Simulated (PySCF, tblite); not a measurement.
**C5H15BSi3: geometry, infrared bands and NMR shifts**

Wanted: the infrared bands and NMR shifts of C5H15BSi3 (`CB(C)C1=C[SiH2]C1([SiH3])[SiH3]`), by calculation.

Computed with tblite 0.8.0 and PySCF 2.14.0, with density-fitted response routines of our own, on a single molecule in the gas phase. Atoms count from 0, in the outputs and in this text.

## Step 1: The molecule as given

24 atoms, charge 0, multiplicity 1; geometry from: force field or distance geometry start.

Bonds of the start (Å): C0–B1 1.60, B1–C2 1.61, B1–C3 1.59, C3–C4 1.31, C4–Si5 1.80, Si5–C6 1.85, C6–Si7 1.89, C6–Si8 1.88, C6–C3 1.44, C0–H9 1.12, C0–H10 1.12, C0–H11 1.10, C2–H12 1.10, C2–H13 1.11, C2–H14 1.11, C4–H15 1.12, Si5–H16 1.47, Si5–H17 1.46, Si7–H18 1.46, Si7–H19 1.47, Si7–H20 1.46, Si8–H21 1.47, Si8–H22 1.46, Si8–H23 1.49.

## Step 2: Optimising the geometry with GFN2-xTB

Job settings and geometry (Å):

```
{"job": {"kind": "relax", "xc": "GFN2-xTB", "basis": "xTB"}, "charge": 0, "multiplicity": 1}
C      1.590400     1.572000    -0.901400
B      1.444300    -0.020800    -0.906000
C      2.808700    -0.797400    -0.556600
C      0.126400    -0.676700    -0.315000
C     -0.283200    -1.919300    -0.199700
Si    -1.886300    -1.722200     0.583800
C     -1.042400    -0.104900     0.305500
Si    -2.079700     0.945000    -0.878200
Si    -0.784100     0.728000     1.965400
H      1.692600     1.858800     0.179700
H      0.686600     2.056300    -1.348900
H      2.453300     1.872000    -1.514200
H      3.662300    -0.123600    -0.703500
H      2.854600    -1.724900    -1.162700
H      2.815900    -1.103200     0.508300
H      0.249800    -2.852300    -0.530600
H     -1.980700    -2.050600     2.011300
H     -3.079700    -1.984100    -0.211500
H     -1.664200     2.341800    -0.884000
H     -1.839500     0.346700    -2.199500
H     -3.472700     0.739800    -0.504500
H      0.323200     0.043100     2.644500
H     -0.598100     2.176700     1.872800
H     -2.009100     0.419900     2.752500
```

On the command line:

```bash
$ OMP_NUM_THREADS=1 python probes_run.py task.json out
```

The driver reads the jobs from task.json and runs them one after another.

Standard output:

```text
step      E/eV     max force
  0    -670.69412    6.183
  1    -671.24194    2.618
  2    -671.44785    1.299
  3    -671.59537    0.956
  4    -671.65571    0.513
  5    -671.68962    0.351
  6    -671.73158    0.427
  7    -671.76748    0.509
  8    -671.80257    0.373
  9    -671.83220    0.367
 10    -671.85920    0.474
 11    -671.87874    0.401
 12    -671.89120    0.267
 13    -671.89957    0.207
 14    -671.90688    0.208
 15    -671.91527    0.245
 16    -671.92485    0.240
 17    -671.93398    0.206
 18    -671.94101    0.178
 19    -671.94561    0.134
 20    -671.94850    0.099
 21    -671.95038    0.111
 22    -671.95179    0.085
 23    -671.95321    0.080
 24    -671.95478    0.088
 25    -671.95631    0.090
 26    -671.95754    0.078
 27    -671.95847    0.091
 28    -671.95933    0.073
 29    -671.96026    0.072
 30    -671.96118    0.062
 31    -671.96195    0.068
 32    -671.96259    0.069
 33    -671.96318    0.049
 34    -671.96377    0.045
 35    -671.96429    0.049
 36    -671.96468    0.045
 37    -671.96496    0.034
 38    -671.96523    0.033
 39    -671.96555    0.047
 40    -671.96592    0.055
 41    -671.96632    0.045
 42    -671.96670    0.042
 43    -671.96703    0.049
 44    -671.96730    0.038
 45    -671.96751    0.028
 46    -671.96769    0.033
 47    -671.96785    0.029
 48    -671.96805    0.033
 49    -671.96829    0.035
 50    -671.96855    0.039
 51    -671.96882    0.044
 52    -671.96908    0.041
 53    -671.96937    0.041
 54    -671.96972    0.040
 55    -671.97011    0.038
 56    -671.97052    0.049
 57    -671.97093    0.045
 58    -671.97132    0.045
 59    -671.97170    0.042
 60    -671.97210    0.044
 61    -671.97257    0.058
 62    -671.97308    0.053
 63    -671.97356    0.050
 64    -671.97396    0.046
 65    -671.97435    0.052
 66    -671.97479    0.063
 67    -671.97523    0.051
 68    -671.97558    0.038
 69    -671.97585    0.036
 70    -671.97614    0.052
 71    -671.97652    0.066
 72    -671.97696    0.081
 73    -671.97740    0.059
 74    -671.97778    0.036
 75    -671.97801    0.037
 76    -671.97844    0.054
 77    -671.97899    0.065
 78    -671.97972    0.052
 79    -671.98048    0.061
 80    -671.98124    0.059
 81    -671.98190    0.062
 82    -671.98209    0.067
 83    -671.98269    0.053
 84    -671.98295    0.032
 85    -671.98342    0.038
 86    -671.98366    0.042
 87    -671.98404    0.044
 88    -671.98426    0.036
 89    -671.98444    0.032
 90    -671.98462    0.037
 91    -671.98486    0.036
 92    -671.98506    0.028
 93    -671.98521    0.023
 94    -671.98530    0.020
 95    -671.98539    0.021
 96    -671.98549    0.023
 97    -671.98560    0.028
 98    -671.98571    0.027
 99    -671.98585    0.032
100    -671.98606    0.037
101    -671.98634    0.047
102    -671.98658    0.030
103    -671.98678    0.032
104    -671.98692    0.026
105    -671.98714    0.028
106    -671.98736    0.040
107    -671.98768    0.050
108    -671.98793    0.038
109    -671.98815    0.026
110    -671.98837    0.030
111    -671.98868    0.035
112    -671.98905    0.044
113    -671.98938    0.033
114    -671.98962    0.053
115    -671.98985    0.050
116    -671.99013    0.040
117    -671.99055    0.029
118    -671.99074    0.026
119    -671.99091    0.032
120    -671.99103    0.033
121    -671.99119    0.030
122    -671.99142    0.032
123    -671.99174    0.036
124    -671.99209    0.042
125    -671.99239    0.040
126    -671.99260    0.039
127    -671.99274    0.035
128    -671.99286    0.024
129    -671.99297    0.021
130    -671.99309    0.022
131    -671.99325    0.038
132    -671.99345    0.040
133    -671.99366    0.035
134    -671.99382    0.022
135    -671.99395    0.026
136    -671.99408    0.022
137    -671.99423    0.035
138    -671.99441    0.047
139    -671.99465    0.051
140    -671.99491    0.043
141    -671.99513    0.028
142    -671.99530    0.025
143    -671.99545    0.031
144    -671.99566    0.045
145    -671.99592    0.052
146    -671.99603    0.049
147    -671.99634    0.032
148    -671.99648    0.022
149    -671.99664    0.027
150    -671.99678    0.033
151    -671.99698    0.033
152    -671.99714    0.026
153    -671.99730    0.020
154    -671.99742    0.023
155    -671.99756    0.020
156    -671.99770    0.021
157    -671.99781    0.019
158    -671.99791    0.018
159    -671.99801    0.019
160    -671.99810    0.023
161    -671.99820    0.028
162    -671.99833    0.026
163    -671.99847    0.027
164    -671.99860    0.030
165    -671.99875    0.026
166    -671.99889    0.025
167    -671.99902    0.023
168    -671.99915    0.019
169    -671.99927    0.022
170    -671.99942    0.026
171    -671.99961    0.029
172    -671.99980    0.033
173    -671.99998    0.031
174    -672.00013    0.029
175    -672.00025    0.024
176    -672.00034    0.025
177    -672.00048    0.029
178    -672.00059    0.033
179    -672.00072    0.029
180    -672.00085    0.028
181    -672.00098    0.021
182    -672.00108    0.017
183    -672.00115    0.019
184    -672.00122    0.021
185    -672.00129    0.021
186    -672.00137    0.018
187    -672.00143    0.016
188    -672.00148    0.013
189    -672.00154    0.016
190    -672.00161    0.017
191    -672.00169    0.018
192    -672.00176    0.020
193    -672.00184    0.020
194    -672.00190    0.021
195    -672.00195    0.014
196    -672.00200    0.016
197    -672.00205    0.016
198    -672.00210    0.013
199    -672.00214    0.014
200    -672.00219    0.018
201    -672.00226    0.021
202    -672.00236    0.025
203    -672.00247    0.024
204    -672.00255    0.017
205    -672.00261    0.013
206    -672.00264    0.014
207    -672.00270    0.013
208    -672.00275    0.015
209    -672.00280    0.012
210    -672.00283    0.010
211    -672.00287    0.017
212    -672.00292    0.021
213    -672.00298    0.019
214    -672.00302    0.016
215    -672.00306    0.012
216    -672.00309    0.013
217    -672.00312    0.018
218    -672.00315    0.016
219    -672.00317    0.015
220    -672.00319    0.015
221    -672.00321    0.009
```

The steps of the relaxation: (not every step is listed)

| step | energy from step 0 (eV) | largest force (eV/Å) |
| --- | --- | --- |
| 0 | 0.0000 | 6.1826 |
| 1 | -0.5478 | 2.6183 |
| 2 | -0.7537 | 1.2994 |
| 3 | -0.9013 | 0.9562 |
| 4 | -0.9616 | 0.5134 |
| 5 | -0.9955 | 0.3512 |
| 6 | -1.0375 | 0.4268 |
| 7 | -1.0734 | 0.5085 |
| 8 | -1.1084 | 0.3732 |
| 28 | -1.2652 | 0.0733 |
| 48 | -1.2739 | 0.0326 |
| 68 | -1.2815 | 0.0383 |
| 88 | -1.2901 | 0.0361 |
| 108 | -1.2938 | 0.0378 |
| 128 | -1.2987 | 0.0240 |
| 148 | -1.3024 | 0.0218 |
| 168 | -1.3050 | 0.0190 |
| 188 | -1.3074 | 0.0130 |
| 208 | -1.3086 | 0.0150 |
| 216 | -1.3090 | 0.0127 |
| 217 | -1.3090 | 0.0175 |
| 218 | -1.3090 | 0.0164 |
| 219 | -1.3090 | 0.0153 |
| 220 | -1.3091 | 0.0150 |
| 221 | -1.3091 | 0.0093 |

Close pairs (by a distance rule), those that changed most:

| bond | before (Å) | after (Å) | change (Å) |
| --- | --- | --- | --- |
| Si5–C6 | 1.845 | 1.951 | +0.106 |
| C3–C6 | 1.442 | 1.524 | +0.083 |
| C4–Si5 | 1.795 | 1.872 | +0.077 |
| C4–H15 | 1.124 | 1.079 | -0.045 |
| B1–C3 | 1.586 | 1.546 | -0.040 |
| C3–C4 | 1.313 | 1.353 | +0.040 |
| C0–H9 | 1.123 | 1.090 | -0.033 |
| C0–H10 | 1.119 | 1.088 | -0.031 |

The next job starts from the end point, and lists it.

## Step 3: Infrared spectrum with GFN2-xTB

Job settings and geometry (Å):

```
{"job": {"kind": "ir", "xc": "GFN2-xTB", "basis": "xTB"}, "charge": 0, "multiplicity": 1}
C      1.408194     1.378580    -1.367629
B      1.432519     0.005969    -0.590872
C      2.823980    -0.652334    -0.230901
C      0.125014    -0.714854    -0.188537
C     -0.168070    -2.033547    -0.270302
Si    -1.884739    -1.892156     0.463610
C     -1.122739    -0.096230     0.431049
Si    -2.057133     1.113234    -0.692423
Si    -0.731497     0.664786     2.121521
H      1.176520     2.172615    -0.657054
H      0.633685     1.421391    -2.130904
H      2.357701     1.635889    -1.832272
H      3.532537     0.078960     0.154217
H      3.274089    -1.054818    -1.139516
H      2.757312    -1.468144     0.484716
H      0.469274    -2.804662    -0.674724
H     -2.119217    -2.495893     1.777083
H     -3.037725    -2.125166    -0.408173
H     -1.486345     2.464320    -0.700128
H     -2.085044     0.605469    -2.069602
H     -3.436538     1.217213    -0.201526
H     -0.011779    -0.301631     2.959069
H      0.117238     1.855224     1.981034
H     -1.978973     1.045551     2.789821
```

Standard output:

```text
mode    cm-1     km/mol
  1     -30.3      0.41
  2      24.9      1.24
  3      70.3      0.02
  4     108.4      0.11
  5     118.6      0.10
  6     130.7      0.30
  7     142.2      2.06
  8     149.1      0.21
  9     158.9      0.25
 10     179.0      0.18
 11     197.9      0.32
 12     251.5      0.83
 13     259.9      1.65
 14     357.0      0.37
 15     430.2     10.52
 16     435.2      0.84
 17     454.4     22.56
 18     463.3     21.62
 19     501.7     30.34
 20     510.7     32.31
 21     515.2      3.44
 22     543.0     38.44
 23     567.1     11.02
 24     599.7    165.81
 25     690.0     22.05
 26     720.9     27.49
 27     754.8     77.99
 28     766.1    118.08
 29     776.7     31.96
 30     780.7    144.92
 31     782.2    587.13
 32     792.5    223.19
 33     803.7    239.41
 34     810.5     48.55
 35     823.3    389.76
 36     843.0    111.52
 37     857.1    136.17
 38     863.8     82.24
 39     914.0    168.83
 40     928.3     68.55
 41    1048.1    116.92
 42    1126.1    105.12
 43    1154.6     88.22
 44    1218.3    107.09
 45    1377.8     34.64
 46    1383.9     12.99
 47    1482.7      3.72
 48    1486.3      2.06
 49    1493.3      1.73
 50    1496.6      0.32
 51    1541.8     13.76
 52    2199.4     35.16
 53    2211.6    172.97
 54    2217.5    427.76
 55    2225.9    196.18
 56    2231.1    172.65
 57    2237.0    754.65
 58    2242.2    434.22
 59    2254.5    421.34
 60    2990.7      9.04
 61    2995.9     39.43
 62    3018.8      6.83
 63    3024.2     67.98
 64    3029.7     26.29
 65    3037.1     32.79
 66    3056.3     75.50
```

Which atoms move in the most intense modes:

| cm⁻¹ | km/mol | atoms |
| --- | --- | --- |
| 782 | 587.1 | H23 23 %, H21 21 %, H22 15 %, H19 13 % |
| 792 | 223.2 | H19 40 %, H22 15 %, H20 14 %, H18 13 % |
| 804 | 239.4 | H21 20 %, H20 15 %, H22 12 %, H18 10 % |
| 823 | 389.8 | H18 39 %, H20 31 % |
| 2218 | 427.8 | H20 27 %, H22 25 %, H19 24 %, H18 12 % |
| 2237 | 754.6 | H16 34 %, H17 16 %, H21 14 %, H20 13 % |
| 2242 | 434.2 | H23 69 %, H17 12 % |
| 2254 | 421.3 | H17 52 %, H16 40 % |

## Step 4: NMR shieldings: PBE0/pcSseg-1

Settings changed since step 3:

```diff
@@ -1,2 +1,2 @@
-{"job": {"kind": "ir", "xc": "GFN2-xTB", "basis": "xTB"}, "charge": 0, "multiplicity": 1}
+{"job": {"kind": "nmr", "xc": "PBE0", "basis": "pcSseg-1"}, "charge": 0, "multiplicity": 1}
 C      1.408194     1.378580    -1.367629
```

With the program's defaults for keys left out, this is: GIAO PBE0/pcSseg-1 NMR shielding, non-relativistic, gas phase.

Standard output:

```text
coarse grid: 20688 points
cycle   1  E = -1092.0068381664  dE =  6.681e-01  |g| = 5.572e-01  |ddm| = 4.422e+00
cycle   2  E = -1091.9598180546  dE =  4.702e-02  |g| = 6.816e-01  |ddm| = 1.301e+00
cycle   3  E = -1092.0865325972  dE = -1.267e-01  |g| = 1.100e-01  |ddm| = 9.114e-01
cycle   4  E = -1092.0894431840  dE = -2.911e-03  |g| = 4.223e-02  |ddm| = 1.632e-01
cycle   5  E = -1092.0898308507  dE = -3.877e-04  |g| = 1.735e-02  |ddm| = 5.176e-02
cycle   6  E = -1092.0899091430  dE = -7.829e-05  |g| = 3.938e-03  |ddm| = 2.019e-02
cycle   7  E = -1092.0899130749  dE = -3.932e-06  |g| = 5.835e-04  |ddm| = 4.709e-03
final grid: 183608 points
cycle   8  E = -1092.1385156873  dE = -4.060e-05  |g| = 8.260e-03  |ddm| = 4.175e-02
cycle   9  E = -1092.1385022617  dE =  1.343e-05  |g| = 1.070e-02  |ddm| = 2.061e-02
cycle  10  E = -1092.1385332006  dE = -3.094e-05  |g| = 1.838e-03  |ddm| = 1.328e-02
cycle  11  E = -1092.1385340485  dE = -8.478e-07  |g| = 3.512e-04  |ddm| = 2.054e-03
cycle  12  E = -1092.1385340746  dE = -2.615e-08  |g| = 1.431e-04  |ddm| = 4.788e-04
cycle  13  E = -1092.1385340801  dE = -5.484e-09  |g| = 3.121e-05  |ddm| = 1.710e-04
cycle  14  E = -1092.1385340803  dE = -2.369e-10  |g| = 8.072e-06  |ddm| = 4.635e-05
converged SCF energy = -1092.1385340803

GIAO shielding tensors (ppm)
atom      isotropic    diamagn.    paramagn.     s11        s22        s33       span
  0 C      172.598     255.421     -82.823    153.945    178.276    185.573     31.628
  1 B       20.450     189.047    -168.597    -50.972     -4.723    117.045    168.017
  2 C      169.726     253.762     -84.036    150.352    171.619    187.206     36.853
  3 C      -10.434     261.597    -272.031   -148.458    -14.370    131.527    279.985
  4 C       43.264     257.585    -214.321    -61.196     31.085    159.903    221.099
  5 Si     377.591     883.199    -505.608    344.053    349.725    438.995     94.942
  6 C      172.429     260.450     -88.021    148.069    165.146    204.072     56.003
  7 Si     411.904     881.254    -469.350    368.311    395.683    471.718    103.407
  8 Si     413.663     881.473    -467.810    361.957    403.000    476.032    114.075
  9 H       30.967      33.004      -2.038     26.478     30.831     35.590      9.112
 10 H       30.661      33.109      -2.448     25.752     31.335     34.896      9.144
 11 H       30.499      30.537      -0.038     26.525     29.304     35.667      9.142
 12 H       30.619      30.521       0.098     27.374     29.300     35.183      7.809
 13 H       30.763      29.722       1.041     27.092     28.873     36.323      9.230
 14 H       30.523      32.946      -2.423     26.642     30.206     34.723      8.081
 15 H       25.328      34.330      -9.002     23.209     25.824     26.950      3.741
 16 H       26.599      30.648      -4.049     23.689     25.029     31.081      7.392
 17 H       26.569      30.680      -4.111     23.471     25.410     30.826      7.356
 18 H       27.344      30.598      -3.253     24.301     26.100     31.633      7.332
 19 H       27.461      30.684      -3.222     24.851     25.455     32.079      7.228
 20 H       27.519      30.180      -2.661     24.084     25.464     33.009      8.925
 21 H       27.664      30.745      -3.080     24.780     25.751     32.461      7.682
 22 H       27.655      30.852      -3.196     24.138     26.803     32.025      7.887
 23 H       27.586      30.179      -2.593     24.295     25.242     33.222      8.927
```

Run time: 68 s. Hardware: 1 thread of Arm Neoverse V2, shared host; peak memory 1.1 GiB.

Shifts follow as δ = σ(reference) − σ, with reference shieldings (ppm) from runs at the same level and on the same kind of geometry: 1H TMS 31.72, 13C TMS 186.9, 29Si TMS 349.2, 11B BF3·OEt2 100.1. The references are single molecules in the gas phase. Atoms listed in one row are averaged.

| atoms | environment | σ (ppm) | δ (ppm) | δ scaled to CDCl3 |
| --- | --- | --- | --- | --- |
| C3 | fully substituted alkene carbon | -10.4 | 197.4 | 190.7 |
| C4 | alkene CH | 43.3 | 143.7 | 138.3 |
| C0, C2 | methyl carbon bonded to B | 171.2 | 15.8 | 13.5 |
| C6 | allylic fully substituted sp3 carbon bonded to 3 Si | 172.4 | 14.5 | 12.2 |
| H15 | hydrogen on an alkene CH | 25.33 | 6.39 | 6.13 |
| H16, H17 | hydrogen on a silicon bonded to 2 C, in a 4-membered ring | 26.58 | 5.13 | – |
| H18, H19, H20, H21, H22, H23 | hydrogen on a silicon bonded to C | 27.54 | 4.18 | – |
| H9, H10, H11, H12, H13, H14 | hydrogen on a methyl carbon bonded to B | 30.67 | 1.05 | 1.09 |
| B1 | boron bonded to 3 C | 20.4 | 79.6 | – |
| Si5 | silicon bonded to 2 C, 2 H, in a 4-membered ring | 377.6 | -28.4 | – |
| Si7, Si8 | silicon bonded to C, 3 H | 412.8 | -63.6 | – |

The scaled column applies a straight-line fit of computed shieldings to shifts measured in CDCl3 (root-mean-square error 0.16 ppm for H, 1.9 ppm for C).

Charges from the same density, by scheme (e):

| atoms | Mulliken | IAO | Hirshfeld | ESP fit |
| --- | --- | --- | --- | --- |
| C0, C2 | -0.52 | -0.57 | -0.19 | -0.77 |
| B1 | 0.52 | 0.31 | 0.21 | 0.85 |
| C3 | -0.24 | -0.08 | -0.05 | -0.29 |
| C4 | -0.30 | -0.42 | -0.14 | -0.36 |
| Si5 | 0.72 | 0.74 | 0.34 | 0.54 |
| C6 | -1.06 | -0.73 | -0.23 | -0.28 |
| Si7, Si8 | 0.52 | 0.58 | 0.29 | 0.30 |

Mayer bond orders: C0–B1 1.06, B1–C2 1.07, B1–C3 0.91, C3–C4 1.79, C4–Si5 0.95, Si5–C6 0.84, C6–Si7 0.85, C6–Si8 0.86, C6–C3 0.93.

Ring of atoms C3, C4, Si5, C6: NICS(0) 3.2, NICS(1) -0.9, NICS(1)zz 6.2 ppm (means of both faces).

## Step 5: Results

| quantity | value |
| --- | --- |
| strongest single infrared mode (GFN2-xTB) | 2237 cm⁻¹, 755 km/mol |
| zero-point energy (GFN2-xTB) | 105.6 kcal/mol |
| 13C shifts against TMS (PBE0/pcSseg-1, means over atoms taken as alike) | 197.4, 143.7, 15.8, 14.5 ppm |
| 1H shifts against TMS (PBE0/pcSseg-1, means over atoms taken as alike) | 6.39, 5.13, 4.18, 1.05 ppm |
| 11B shifts against BF3·OEt2 (PBE0/pcSseg-1) | 79.6 ppm |
| 29Si shifts against TMS (PBE0/pcSseg-1, means over atoms taken as alike) | -28.4, -63.6 ppm |

**Reading.** Over 221 steps the energy fell by 1.309 eV; of the close pairs, Si5–C6 changed most, 1.845 to 1.951 Å. The lowest mode is imaginary (30i cm⁻¹), so the xTB geometry is not a minimum. The strongest single mode, at 2237 cm⁻¹, has its largest shares on H16, H17, H21 and H20 (the list is cut at 4 atoms). GFN2-xTB is a fitted tight-binding method: band positions and strengths are rough. Its intensities can rank the bands wrongly. H15 (hydrogen on an alkene CH) lies farthest downfield among hydrogen, at 6.39 ppm; olefinic region. At PBE0/pcSseg-1: The widest tensor belongs to C3: span 280 ppm, with a paramagnetic part of -272 ppm.
